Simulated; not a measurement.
# LuSb (CsCl type): Wannier inputs, tried as typed

Aim: run 3 Wannier inputs for LuSb (CsCl type) as typed, and read from each log whether it ends well.

Computed with an electronic-structure code (plane waves, PAW; the settings change from run to run, as each input shows, unless a step's input says otherwise).

2 further runs of the same task are left out: 2 that didn't finish.

## (1) Starting point

The structure is cubic, space group Pm-3m (No. 221). The conventional cell has a = 3.731 Å, b = 3.731 Å, c = 3.731 Å, α = 90.00°, β = 90.00°, γ = 90.00°. Around Lu (site symmetry m-3m) lie 8 Sb at 3.23 Å. Sb (site symmetry m-3m) is surrounded by 8 Lu at 3.23 Å.

Structure file:

```
Lu Sb
1.0
     3.73115    0.00000    0.00000
     0.00000    3.73115    0.00000
     0.00000    0.00000    3.73115
Lu Sb
1 1
Direct
  0.00000 0.00000 0.00000
  0.50000 0.50000 0.50000
```

The cell was relaxed beforehand with r2SCAN; those runs aren't shown. No run includes spin-orbit coupling, which matters for Lu, Sb.

## (2) Input 1

input.yaml reads:

```yaml
crystal:
  lattice:
    - [3.7311542877, 0.0, 0.0]
    - [0.0, 3.7311542877, 0.0]
    - [0.0, 0.0, 3.7311542877]
  atoms:
    - { symbol: Lu, position: [0.0, 0.0, 0.0] }
    - { symbol: Sb, position: [0.5, 0.5, 0.5] }
kpoints:
  mp_grid: { grid: [6, 6, 6] }
  band_path:
    path:
      - [[0.0, 0.0, 0.0], [7.169610945537e-52, 0.5, -2.580876849239e-35], [0.5, 0.5, -1.290438424619e-35], [0.0, 0.0, 0.0], [0.5, 0.5, 0.5], [7.169610945537e-52, 0.5, -2.580876849239e-35]]
      - [[0.5, 0.5, 0.5], [0.5, 0.5, -1.290438424619e-35]]
    npoints: 10
hamiltonian:
  xc: pbe
scf:
  occupations: { method: fermi_dirac, width: 0.02 }
  n_extra_bands: 8
output:
  forces: false
  stress: false
  eigenvalues: true
  wannier:
    kmesh: [4, 4, 4]
    projections: [{ species: Lu, l: d, shell: 5 }, { species: Sb, l: p, shell: 5 }]
    minimise: true
    write_hr: true
    conv_tol: 1.0e-08
    max_iter: 1000
    disentanglement: { window: [-14.0, 28.88], frozen_window: [12.43, 15.35] }
```

Command:

```sh
$ dft run input.yaml --threads 4 --pin off --max-ram 3686MiB --backend cpu --events-out ev --progress --plain --runs-dir out
```

Log:

```text
Warning: RAYON_NUM_THREADS=4 ignored (pool sized by the plan → 4); use --threads N
Lu: projections on atomic orbitals take those of the free atom [Kr 4d10] 4f14 5s2 5p6 5d1 6s2, of charge +0.00 (hamiltonian.pseudopotentials.projection_atoms); the dataset's partial waves leave at most 5.1e-5 of an orbital's norm unspanned inside its sphere
scf.n_extra_bands = 8 over 20 filled bands (N_el = 40.0): the run solves 28 bands
Engine: dft, aarch64-unknown-linux-gnu
Pseudopotentials: kind: paw
Pseudopotential: Lu, paw, valence charge 25, recommended cutoff 420 eV (normal), Lu.paw
Pseudopotential: Sb, paw, valence charge 15, recommended cutoff 420 eV (normal), Sb.paw
Functional definition: PBE
  parameter kappa = 0.804
  parameter beta = 0.06672455060314922
  exchange = pbe_x(kappa = kappa, mu = beta*pi^2/3)
  correlation = pbe_c(beta = beta)
Crystal: 2 atoms, lattice volume = 51.943 Å³
Basis set: ecut = 420 eV, 1021 PW (Γ)
Bands: 28, of which v1, the nominal top of the filled ones, is band 20 counted from 1 (19 counted from 0)
Symmetry: 48 space group operations
Space group: Pm-3m (ITA 221), of the structure as read, at distance tolerance 3.7e-5 Å
k-points: 20 of 216
Non-local potential: Lu, projectors of the file, l = 0: 3, l = 1: 2, l = 2: 2, l = 3: 3
Non-local potential: Sb, projectors of the file, l = 0: 2, l = 1: 2, l = 2: 2, l = 3: 2
PAW form: soft (Blöchl's): semilocal exchange-correlation on the pseudo side does not see the compensation charge
PAW one-centre angular grid: Lu, 590 points (default); XC on 64 Gauss nodes
PAW one-centre angular grid: Sb, 590 points (default); XC on 64 Gauss nodes
Initial density: superposition of atomic densities (neutral atoms: chi_scale 0, normalization atom), corrected by the library's trained network
Initial wavefunctions: pseudopotential atomic-orbital guess
Functional: x = pbe(κ = 0.804, μ = 0.2195149727645171), c = pbe(β = 0.06672455060314922)
SCF iter   1: F=—  HF=-21218.189536 eV  |F-HF|=—  |Δ(HF+E_count)|=         —  Δρ=4.89e-3  dr2=2.34e-2  ethr=1.77e-3  ⟨swp⟩=5.7  Hψ=2699  notcnv=0
preconditioner: auto → Kerker (q_TF=auto, 2.612 Å⁻¹)  [metal: Δε(μ)=0.038 eV  Ē_g=19.368 eV  σ=0.020 eV  W_gap=0.40  n_scr=18 (ndim 8)  ℏωp=31.8 eV  f_vac=0.000  D(μ)=4.73/eV (n_scr^D=56)]
SCF iter   2: F=—  HF=-21218.183373 eV  |F-HF|=—  |Δ(HF+E_count)|=   6.16e-3  Δρ=2.85e-3  dr2=7.20e-3  ethr=5.86e-5  ⟨swp⟩=2.8  Hψ=1265  notcnv=0  defer=42
SCF iter   3: F=—  HF=-21218.182954 eV  |F-HF|=—  |Δ(HF+E_count)|=   4.19e-4  Δρ=1.72e-3  dr2=1.15e-3  ethr=1.80e-5  ⟨swp⟩=3.1  Hψ=1061  notcnv=0  defer=42
SCF iter   4: F=—  HF=-21218.182023 eV  |F-HF|=—  |Δ(HF+E_count)|=   9.31e-4  Δρ=6.49e-4  dr2=1.46e-4  ethr=2.88e-6  ⟨swp⟩=2.2  Hψ=1045  notcnv=0  defer=43
SCF iter   5: F=—  HF=-21218.182106 eV  |F-HF|=—  |Δ(HF+E_count)|=   8.33e-5  Δρ=1.75e-4  dr2=1.07e-5  ethr=3.66e-7  ⟨swp⟩=3.3  Hψ=1102  notcnv=0  defer=43
SCF iter   6: F=—  HF=-21218.182076 eV  |F-HF|=—  |Δ(HF+E_count)|=   2.99e-5  Δρ=5.01e-5  dr2=1.04e-6  ethr=2.68e-8  ⟨swp⟩=3.0  Hψ=1154  notcnv=0  defer=43
SCF iter   7: F=—  HF=-21218.182076 eV  |F-HF|=—  |Δ(HF+E_count)|=   2.67e-7  Δρ=1.97e-5  dr2=2.28e-7  ethr=2.60e-9  ⟨swp⟩=2.0  Hψ=908  notcnv=0  defer=43
SCF iter   8: F=—  HF=-21218.182076 eV  |F-HF|=—  |Δ(HF+E_count)|=   1.02e-7  Δρ=8.60e-6  dr2=3.70e-8  ethr=2.50e-10  ⟨swp⟩=9.2  Hψ=2325  notcnv=0
SCF iter   9: F=—  HF=-21218.182076 eV  |F-HF|=—  |Δ(HF+E_count)|=   1.55e-7  Δρ=3.42e-6  dr2=3.69e-9  ethr=9.25e-11  ⟨swp⟩=4.5  Hψ=1803  notcnv=0
SCF iter  10: F=-21218.182076 eV  HF=-21218.182076 eV  |F-HF|=1.53e-10  |Δ(HF+E_count)|=   2.96e-8  Δρ=2.30e-7  dr2=2.68e-11  ethr=9.22e-12  ⟨swp⟩=5.0  Hψ=1948  notcnv=0
SCF 1 converged in 10 iterations: F = -21218.182076 eV  dr2 = 2.68e-11
NSCF: frozen V_eff on 62 k-points
NSCF: frozen V_eff on 13 k-points
the Wannier pass solved 13 of the 64 points of its mesh, and has the states at the others by symmetry: states obtained by the crystal's operations at points that were solved too leave a residual of 2.97e-13 eV (read by the count's bands and the next), within 4.17e-6 eV
NSCF: frozen V_eff on 13 k-points
the Wannier pass solved 13 of the 64 points of its mesh, and has the states at the others by symmetry: states obtained by the crystal's operations at points that were solved too leave a residual of 3.11e-13 eV (read by the count's bands and the next), within 4.17e-6 eV
NSCF: frozen V_eff on 13 k-points
the Wannier pass solved 13 of the 64 points of its mesh, and has the states at the others by symmetry: states obtained by the crystal's operations at points that were solved too leave a residual of 4.63e-13 eV (read by the count's bands and the next), within 4.17e-6 eV
SCF converged after 10 iterations
Free energy (F): -21218.182076 eV
Harris-Foulkes:  -21218.182076 eV  (|F-HF|=1.53e-10)
Internal energy: -21218.177022 eV  (E = F + TS)
E sigma→0 (E₀):  -21218.179549 eV
Entropy (-TS):   -0.005054 eV (-2.527 meV/atom)
Fermi energy:    14.024166 eV
--- Per-component energies (eV) ---
  E_band       = -111.637108
  E_kinetic    = 626.277287
  E_local      = -8144.921367  (includes V_loc(G=0)·N_el)
  E_nonlocal   = 939.334205
  E_hartree    = 3483.194310
  E_xc         = -357.406886
  E_vxc        = -355.691884  (∫ρ·V_xc dr)
  E_paw        = -11950.319677  (= ΣΔE_a)
  E_vpaw       = -143.024277  (= ΣTr[D̂ρ^β])
  E_aug_tail   = 0.000035  (compensation charges beyond the density's cutoff)
  E_ewald      = -5814.334928
  E_smearing   = -0.005054  (= −TS)
  E_closure    = -0.000000  (closes the sum)
  Σ components = -21218.182076   (vs F -21218.182076, Δ=0.00e0)
--- Band table (eV; the first three rows and the last of 20) ---
  k-point 0: bands = ["-42.7159", "-14.4434", "-14.4434", "-14.4344", "-14.4344", "-14.4344", "-13.3403", "-13.3403", "-13.3403", "2.9216", "8.5256", "8.5256", "8.5256", "8.5312", "8.5312", "8.5312", "8.5494", "13.4812", "13.4812", "14.3769", "14.3769", "14.3769", "16.5272", "17.6661", "17.6661", "17.6661", "23.2847", "23.2847"]
  k-point 1: bands = ["-42.7151", "-14.4432", "-14.4399", "-14.4399", "-14.4378", "-14.4342", "-13.3730", "-13.3329", "-13.3329", "3.2180", "8.5161", "8.5276", "8.5297", "8.5297", "8.5357", "8.5357", "8.5482", "11.6393", "13.6484", "14.0883", "14.0883", "14.9685", "17.7183", "18.1201", "18.1201", "18.2241", "21.7929", "24.0526"]
  k-point 2: bands = ["-42.7134", "-14.4507", "-14.4507", "-14.4427", "-14.4339", "-14.4268", "-13.4373", "-13.3181", "-13.3181", "3.9888", "8.4926", "8.5206", "8.5336", "8.5336", "8.5457", "8.5496", "8.5496", "9.3286", "13.6104", "13.6104", "14.0457", "16.6198", "17.8272", "19.2723", "19.2723", "19.7280", "20.0491", "23.0644"]
  k-point 19: bands = ["-42.7061", "-14.4781", "-14.4781", "-14.4781", "-14.4043", "-14.4043", "-13.4014", "-13.4014", "-13.4014", "6.5106", "8.5290", "8.5290", "8.5290", "8.5532", "8.5532", "8.5532", "8.6596", "10.1004", "10.1004", "10.1004", "16.4726", "16.4726", "16.4726", "18.9247", "19.3805", "19.3805", "21.1782", "21.1782"]
Wannier search: line search 1 of at most 1000: gauge-dependent spread (as the search counts it) 2.2836049 Å², largest recent change 5.5e-1 Å² and fall left 1.4e-3 Å² against conv_tol 1.0e-8 Å², 0 stops escaped
WARN: <dir> by an estimate from the overlaps, the levels of the selected subspace lie 0.133 eV from the frozen bands on average, midway between mesh points. Up to 0.02 eV counts as a good interpolation. More projections, another frozen window or a finer output.wannier.kmesh can bring them closer
```

It took 6.4 s on 4 threads of Arm Neoverse N1, shared host; peak memory 0.35 GiB.

The windows are typed on the program's own energy scale, on which the last band filled by count tops at 14.38 eV (the bands overlap, so it is not filled everywhere).

The head of wannier.spreads.toml:

```toml
omega_i_ang2 = 19.24021224047017
omega_d_ang2 = 0.00000000000000000003855829645761908
omega_od_ang2 = 2.2814171864682917
omega_total_ang2 = 21.521629426938464
least_projectability = 0.5104176506721458
b_vectors_match_mmn = true
n_iter = 10
converged = true
rejected_fitted_steps = 0
dis_converged = true
dis_n_iter = 96
dis_n_moved = 0
dis_level_miss = 0.13311779295214476
```

The functions (centres in Å, on-site energies from the highest level of the last filled band):

| n | x | y | z | spread (Å²) | on-site (eV) | nearest atoms | distance (Å) |
| --- | --- | --- | --- | --- | --- | --- | --- |
| 1 | 0.000 | 0.000 | 0.000 | 3.429 | 1.251 | Lu1 | 0.00 |
| 2 | 0.000 | 0.000 | 0.000 | 2.300 | 2.640 | Lu1 | 0.00 |
| 3 | 0.000 | 0.000 | 0.000 | 2.300 | 2.640 | Lu1 | 0.00 |
| 4 | 0.000 | 0.000 | 0.000 | 3.430 | 1.243 | Lu1 | 0.00 |
| 5 | 0.000 | 0.000 | 0.000 | 2.300 | 2.637 | Lu1 | 0.00 |
| 6 | 1.866 | 1.866 | 1.866 | 2.584 | -1.056 | Sb2 | 0.00 |
| 7 | 1.866 | 1.866 | 1.866 | 2.590 | -1.041 | Sb2 | 0.00 |
| 8 | 1.866 | 1.866 | 1.866 | 2.590 | -1.041 | Sb2 | 0.00 |

Along the path each interpolated band stays within 0.64, 0.47, 0.45, 1.32, 1.36, 1.76, 0.98, 0.76 eV of the nearest computed level, from the lowest band up; bands outside the frozen window needn't match, and between the mesh's points a coarse mesh lets the others stray too.

Misses of an eV or more mean that the model does not follow those bands.

## (3) Input 2

input.yaml, as its differences from that of step 2:

```diff
@@ -19,3 +19,3 @@
   occupations: { method: fermi_dirac, width: 0.02 }
-  n_extra_bands: 8
+  n_extra_bands: 6
 output:
@@ -25,4 +25,4 @@
   wannier:
-    kmesh: [4, 4, 4]
-    projections: [{ species: Lu, l: d, shell: 5 }, { species: Sb, l: p, shell: 5 }]
+    kmesh: [3, 3, 3]
+    projections: [{ species: Sb, l: p, shell: 5 }]
     minimise: true
@@ -31,2 +31 @@
     max_iter: 1000
-    disentanglement: { window: [-14.0, 28.88], frozen_window: [12.43, 15.35] }
```

Command:

```sh
$ dft run input.yaml --threads 4 --pin off --max-ram 3686MiB --backend cpu --events-out ev --progress --plain --runs-dir out
```

Log:

```text
Warning: RAYON_NUM_THREADS=4 ignored (pool sized by the plan → 4); use --threads N
Lu: projections on atomic orbitals take those of the free atom [Kr 4d10] 4f14 5s2 5p6 5d1 6s2, of charge +0.00 (hamiltonian.pseudopotentials.projection_atoms); the dataset's partial waves leave at most 5.1e-5 of an orbital's norm unspanned inside its sphere
scf.n_extra_bands = 6 over 20 filled bands (N_el = 40.0): the run solves 26 bands
[... 9 set-up lines as earlier in the session ...]
Crystal: 2 atoms, lattice volume = 51.943 Å³
Basis set: ecut = 420 eV, 1021 PW (Γ)
Bands: 26, of which v1, the nominal top of the filled ones, is band 20 counted from 1 (19 counted from 0)
[... 2 set-up lines as earlier in the session ...]
k-points: 20 of 216
[... 8 set-up lines as earlier in the session ...]
SCF iter   1: F=—  HF=-21218.189558 eV  |F-HF|=—  |Δ(HF+E_count)|=         —  Δρ=4.89e-3  dr2=2.36e-2  ethr=1.77e-3  ⟨swp⟩=5.6  Hψ=2474  notcnv=0
preconditioner: auto → Kerker (q_TF=auto, 2.612 Å⁻¹)  [metal: Δε(μ)=0.038 eV  Ē_g=18.237 eV  σ=0.020 eV  W_gap=0.40  n_scr=18 (ndim 8)  ℏωp=31.8 eV  f_vac=0.000  D(μ)=4.73/eV (n_scr^D=56)]
SCF iter   2: F=—  HF=-21218.183347 eV  |F-HF|=—  |Δ(HF+E_count)|=   6.21e-3  Δρ=2.84e-3  dr2=7.17e-3  ethr=5.89e-5  ⟨swp⟩=2.8  Hψ=1199  notcnv=0  defer=22
SCF iter   3: F=—  HF=-21218.183056 eV  |F-HF|=—  |Δ(HF+E_count)|=   2.91e-4  Δρ=1.77e-3  dr2=1.15e-3  ethr=1.79e-5  ⟨swp⟩=3.0  Hψ=1028  notcnv=0  defer=22
SCF iter   4: F=—  HF=-21218.182018 eV  |F-HF|=—  |Δ(HF+E_count)|=   1.04e-3  Δρ=6.43e-4  dr2=1.46e-4  ethr=2.89e-6  ⟨swp⟩=2.3  Hψ=1070  notcnv=0  defer=24
SCF iter   5: F=—  HF=-21218.182093 eV  |F-HF|=—  |Δ(HF+E_count)|=   7.53e-5  Δρ=1.67e-4  dr2=1.05e-5  ethr=3.66e-7  ⟨swp⟩=3.0  Hψ=1025  notcnv=0  defer=24
SCF iter   6: F=—  HF=-21218.182076 eV  |F-HF|=—  |Δ(HF+E_count)|=   1.73e-5  Δρ=4.42e-5  dr2=9.33e-7  ethr=2.62e-8  ⟨swp⟩=3.0  Hψ=1147  notcnv=0  defer=24
SCF iter   7: F=—  HF=-21218.182076 eV  |F-HF|=—  |Δ(HF+E_count)|=   1.04e-7  Δρ=1.62e-5  dr2=1.77e-7  ethr=2.33e-9  ⟨swp⟩=2.2  Hψ=926  notcnv=0  defer=24
SCF iter   8: F=—  HF=-21218.182076 eV  |F-HF|=—  |Δ(HF+E_count)|=   6.07e-8  Δρ=8.19e-6  dr2=4.49e-8  ethr=2.50e-10  ⟨swp⟩=7.9  Hψ=1992  notcnv=0
SCF iter   9: F=—  HF=-21218.182076 eV  |F-HF|=—  |Δ(HF+E_count)|=   3.78e-8  Δρ=3.33e-6  dr2=5.25e-9  ethr=1.12e-10  ⟨swp⟩=4.2  Hψ=1610  notcnv=0
SCF iter  10: F=-21218.182076 eV  HF=-21218.182076 eV  |F-HF|=2.32e-9  |Δ(HF+E_count)|=   5.56e-8  Δρ=6.18e-7  dr2=1.11e-10  ethr=1.31e-11  ⟨swp⟩=4.8  Hψ=1826  notcnv=0
SCF 1 converged in 10 iterations: F = -21218.182076 eV  dr2 = 1.11e-10
NSCF: frozen V_eff on 62 k-points
NSCF: frozen V_eff on 7 k-points
the Wannier pass solved 7 of the 27 points of its mesh, and has the states at the others by symmetry: states obtained by the crystal's operations at points that were solved too leave a residual of 2.92e-13 eV (read by the count's bands and the next), within 4.76e-6 eV
NSCF: frozen V_eff on 7 k-points
the Wannier pass solved 7 of the 27 points of its mesh, and has the states at the others by symmetry: states obtained by the crystal's operations at points that were solved too leave a residual of 2.41e-13 eV (read by the count's bands and the next), within 4.76e-6 eV
SCF converged after 10 iterations
Free energy (F): -21218.182076 eV
Harris-Foulkes:  -21218.182076 eV  (|F-HF|=2.32e-9)
Internal energy: -21218.177022 eV  (E = F + TS)
E sigma→0 (E₀):  -21218.179549 eV
Entropy (-TS):   -0.005054 eV (-2.527 meV/atom)
Fermi energy:    14.024165 eV
--- Per-component energies (eV) ---
  E_band       = -111.637896
  E_kinetic    = 626.277262
  E_local      = -8144.922418  (includes V_loc(G=0)·N_el)
  E_nonlocal   = 939.333157
  E_hartree    = 3483.195159
  E_xc         = -357.406888
  E_vxc        = -355.691883  (∫ρ·V_xc dr)
  E_paw        = -11950.318400  (= ΣΔE_a)
  E_vpaw       = -143.024004  (= ΣTr[D̂ρ^β])
  E_aug_tail   = 0.000035  (compensation charges beyond the density's cutoff)
  E_ewald      = -5814.334928
  E_smearing   = -0.005054  (= −TS)
  E_closure    = 0.000000  (closes the sum)
  Σ components = -21218.182076   (vs F -21218.182076, Δ=0.00e0)
--- Band table (eV; the first three rows and the last of 20) ---
  k-point 0: bands = ["-42.7159", "-14.4434", "-14.4434", "-14.4344", "-14.4344", "-14.4344", "-13.3403", "-13.3403", "-13.3403", "2.9215", "8.5256", "8.5256", "8.5256", "8.5311", "8.5311", "8.5311", "8.5493", "13.4812", "13.4812", "14.3769", "14.3769", "14.3769", "16.5272", "17.6661", "17.6661", "17.6661"]
  k-point 1: bands = ["-42.7151", "-14.4432", "-14.4399", "-14.4399", "-14.4378", "-14.4342", "-13.3730", "-13.3329", "-13.3329", "3.2180", "8.5160", "8.5275", "8.5296", "8.5296", "8.5356", "8.5356", "8.5481", "11.6393", "13.6484", "14.0883", "14.0883", "14.9685", "17.7183", "18.1201", "18.1201", "18.2241"]
  k-point 2: bands = ["-42.7134", "-14.4507", "-14.4507", "-14.4427", "-14.4339", "-14.4268", "-13.4373", "-13.3181", "-13.3181", "3.9888", "8.4926", "8.5206", "8.5335", "8.5335", "8.5457", "8.5496", "8.5496", "9.3286", "13.6104", "13.6104", "14.0457", "16.6198", "17.8272", "19.2722", "19.2722", "19.7280"]
  k-point 19: bands = ["-42.7061", "-14.4781", "-14.4781", "-14.4781", "-14.4043", "-14.4043", "-13.4014", "-13.4014", "-13.4014", "6.5106", "8.5290", "8.5290", "8.5290", "8.5532", "8.5532", "8.5532", "8.6596", "10.1004", "10.1004", "10.1004", "16.4726", "16.4726", "16.4726", "18.9247", "19.3805", "19.3805"]
Wannier search: line search 1 of at most 1000: gauge-dependent spread (as the search counts it) 0.1126496 Å², largest recent change 0.0e0 Å² and fall left 4.7e-21 Å² against conv_tol 1.0e-8 Å², 0 stops escaped
```

Wall time 2.9 s (4 threads of Arm Neoverse N1, shared host); peak memory 0.33 GiB.

wannier.win names the bands that the functions span: combinations of 10-22 (counted from 1; 20 are filled by count, though the bands overlap). Combinations are drawn from entangled bands, so such a model needn't follow any one band.

The head of wannier.spreads.toml:

```toml
omega_i_ang2 = 10.310551319032964
omega_d_ang2 = 0.00000000000000000000000007133920478062631
omega_od_ang2 = 0.1126495695757563
omega_total_ang2 = 10.42320088860872
least_projectability = 0.7048985726885458
b_vectors_match_mmn = true
n_iter = 5
converged = true
rejected_fitted_steps = 0
```

The functions (centres in Å, on-site energies from the highest level of the last filled band):

| n | x | y | z | spread (Å²) | on-site (eV) | nearest atoms | distance (Å) |
| --- | --- | --- | --- | --- | --- | --- | --- |
| 1 | 1.866 | 1.866 | 1.866 | 3.474 | -2.686 | Sb2 | 0.00 |
| 2 | 1.866 | 1.866 | 1.866 | 3.474 | -2.686 | Sb2 | 0.00 |
| 3 | 1.866 | 1.866 | 1.866 | 3.474 | -2.686 | Sb2 | 0.00 |

Along the path each interpolated band stays within 0.88, 1.01, 1.01 eV of the nearest computed level, from the lowest band up.

Misses of an eV or more mean that the model does not follow those bands.

(Part 1 of 2 ends here.)
